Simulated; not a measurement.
# Sc2Te: the cost of one run

Method: DFT PBE, scalar-relativistic, plane waves, PAW.

### 1 The system as given

Symmetry: P6/mmm, No. 191, hexagonal system. Conventional cell: a = 4.458 Å, b = 4.458 Å, c = 5.314 Å, α = 90.00°, β = 90.00°, γ = 120.00°. Sc (site symmetry -6m2) is surrounded by 3 Sc at 2.57 Å and 3 Te at 2.57 Å. Te (site symmetry 6/mmm) is surrounded by 6 Sc at 2.57 Å.

Coordinates:

```
Sc Te
1.0
     4.45785    0.00000    0.00000
    -2.22893    3.86061    0.00000
     0.00000    0.00000    5.31420
Sc Te
2 1
Direct
  0.33333 0.66667 0.00000
  0.66667 0.33333 0.00000
  0.00000 0.00000 0.00000
```

A structure generator made this guess: random cell by space group and Wyckoff sites (P6/mmm, No. 191). Its size is a rough estimate.

### 2 The guess as it stands, on a coarse mesh

input.yaml reads:

```yaml
crystal:
  lattice:
    - [4.45785195, 0.0, 0.0]
    - [-2.22892598, 3.86061304, 0.0]
    - [0.0, 0.0, 5.31420237]
  atoms:
    - { symbol: Sc, position: [0.33333333, 0.66666667, 0.0] }
    - { symbol: Sc, position: [0.66666667, 0.33333333, 0.0] }
    - { symbol: Te, position: [0.0, 0.0, 0.0] }
basis:
  ecutwfc: 420
kpoints:
  mp_grid: { grid: [6, 6, 4] }
hamiltonian:
  xc: pbe
scf:
  occupations: { method: gaussian, width: 0.1 }
  lower_state_search: "off"
output:
  forces: true
  stress: true
  eigenvalues: true
```

On the command line:

```sh
dft run input.yaml --threads 1 --pin off --max-ram 2560MiB --backend cpu --events-out ev --progress --plain --runs-dir out
```

What time and memory should one allow on 1 thread of Intel Xeon at 2.50GHz (Skylake/Cascade Lake), shared host?

About 8.2 s, with a peak of 0.39 GiB.
